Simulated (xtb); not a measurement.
**GFN-FF run of C2H6BrNSi (SMILES C/C=N\[SiH2]Br)**

Aim: a structure relaxation of C2H6BrNSi. 

The results are computed with xtb 6.7.1.

2 further runs of the same task are left out: 2 set aside as unsound or not needed.

## Step 1: The molecule

C2H6BrNSi has 11 atoms, charge 0, and is taken as a singlet. As SMILES, `C/C=N\[SiH2]Br`. All atoms were displaced at random from a relaxed shape. The run starts from this shape.

Bond lengths: C1–C2 1.539 Å, C2–N3 1.365 Å, N3–Si4 1.719 Å, Si4–Br5 2.218 Å, C1–H6 0.984 Å, C1–H7 1.104 Å, C1–H8 1.011 Å, C2–H9 1.037 Å, Si4–H10 1.562 Å, Si4–H11 1.388 Å. Some angles: C1–C2–N3 128.9°, C2–N3–Si4 129.2°, N3–Si4–Br5 100.6°, C1–C2–H9 117.8°, N3–C2–H9 113.2°, C2–C1–H6 114.2°, C2–C1–H7 106.0°, C2–C1–H8 104.7°, N3–Si4–H10 99.0°, N3–Si4–H11 129.8°.

## Step 2: A geometry optimisation at GFN-FF

Contents of coord:

```
$coord
     -1.638959467888     -1.791346982578      2.134105507062  c
      0.733308222661     -0.110189930327      2.102698258871  c
      1.809469456113      1.138522195565      0.119014951329  n
      0.895900258424      1.218665480510     -2.996859969260  si
      0.551346494121      5.353801980939     -3.594939390443  br
     -2.367297710841     -2.115000375942      0.454800386414  h
     -2.930851835727     -0.936434883797      3.530480832332  h
     -1.059361568204     -3.432007203978      2.924540150471  h
      1.703021183513      0.134510705551      3.787861530506  h
      3.475130754142      0.524191129710     -4.252091650282  h
     -1.158213141783      0.089667504613     -4.175274283316  h
$end
```

On the command line:

```console
$ xtb --opt vtight --gff -u 0 -P 1 -- coord > xtb.out 2> xtb.err
```

Log:

```text
* xtb version 6.7.1
[...]
   *** GEOMETRY OPTIMIZATION CONVERGED AFTER 51 ITERATIONS ***
[...]
         ::                     SUMMARY                     ::
         :::::::::::::::::::::::::::::::::::::::::::::::::::::
         :: total energy              -1.508848138739 Eh    ::
         :: gradient norm              0.000088084169 Eh/a0 ::
         ::.................................................::
         :: bond energy               -1.567486424561 Eh    ::
         :: angle energy               0.011965065301 Eh    ::
         :: torsion energy             0.000617249076 Eh    ::
         :: repulsion energy           0.080959965991 Eh    ::
         :: electrostat energy        -0.026986506033 Eh    ::
         :: dispersion energy         -0.006438486855 Eh    ::
         :: HB energy                 -0.000000000011 Eh    ::
         :: XB energy                  0.000000000000 Eh    ::
         :: bonded atm energy         -0.001479001646 Eh    ::
         :: external energy            0.000000000000 Eh    ::
         :: add. restraining           0.000000000000 Eh    ::
         :: total charge               0.000000000000 e     ::
[...]
molecular dipole:
                 x           y           z       tot (Debye)
 q only:       -0.319      -0.368       0.025       1.241
           -------------------------------------------------
          |                Geometry Summary                 |
[...]
          | TOTAL ENERGY               -1.508848138739 Eh   |
          | GRADIENT NORM               0.000088084169 Eh/α |
           -------------------------------------------------
########################################################################
[WARNING] Runtime exception occurred
-1- gfnff_setup: Could not read topology file.
########################################################################
[...]
```

Standard error:

```text
normal termination of xtb
```

Wall time 0.034 s (1 thread of Intel Xeon at 2.70GHz, shared host).

Step by step:

| step | energy from the first frame kept (eV) |
| --- | --- |
| 0 | 0.0000 |
| 3 | -1.1533 |
| 6 | -1.2387 |
| 9 | -1.2482 |
| 12 | -1.2509 |
| 15 | -1.2580 |
| 18 | -1.2732 |
| 21 | -1.2923 |
| 24 | -1.3085 |
| 27 | -1.3304 |
| 30 | -1.3493 |
| 33 | -1.3561 |
| 36 | -1.3606 |
| 39 | -1.3629 |
| 42 | -1.3636 |
| 45 | -1.3638 |
| 48 | -1.3639 |
| 50 | -1.3639 |

After the run. Bond lengths: C1–C2 1.477 Å, C2–N3 1.253 Å, N3–Si4 1.728 Å, Si4–Br5 2.231 Å, C1–H6 1.091 Å, C1–H7 1.091 Å, C1–H8 1.092 Å, C2–H9 1.081 Å, Si4–H10 1.458 Å, Si4–H11 1.458 Å. Some angles: C1–C2–N3 124.7°, C2–N3–Si4 125.0°, N3–Si4–Br5 118.3°, C1–C2–H9 118.8°, N3–C2–H9 116.4°, C2–C1–H6 110.6°, C2–C1–H7 110.7°, C2–C1–H8 112.0°, N3–Si4–H10 103.2°, N3–Si4–H11 103.3°.

## Step 3: Results

At GFN-FF:

| quantity | value |
| --- | --- |
| steric energy (arbitrary zero) | -1.50885 Eh |
| dipole moment (from atomic charges) | 1.24 D |
| dispersion energy | -16.90 kJ/mol |

**Reading.** At the final geometry: Bond lengths: C1–C2 1.477 Å, C2–N3 1.253 Å, N3–Si4 1.728 Å, Si4–Br5 2.231 Å, C1–H6 1.091 Å, C1–H7 1.091 Å, C1–H8 1.092 Å, C2–H9 1.081 Å, Si4–H10 1.458 Å, Si4–H11 1.458 Å. Some angles: C1–C2–N3 124.7°, C2–N3–Si4 125.0°, N3–Si4–Br5 118.3°, C1–C2–H9 118.8°, N3–C2–H9 116.4°, C2–C1–H6 110.6°, C2–C1–H7 110.7°, C2–C1–H8 112.0°, N3–Si4–H10 103.2°, N3–Si4–H11 103.3°. The optimisation took 51 steps and changed the energy by -1.364 eV.
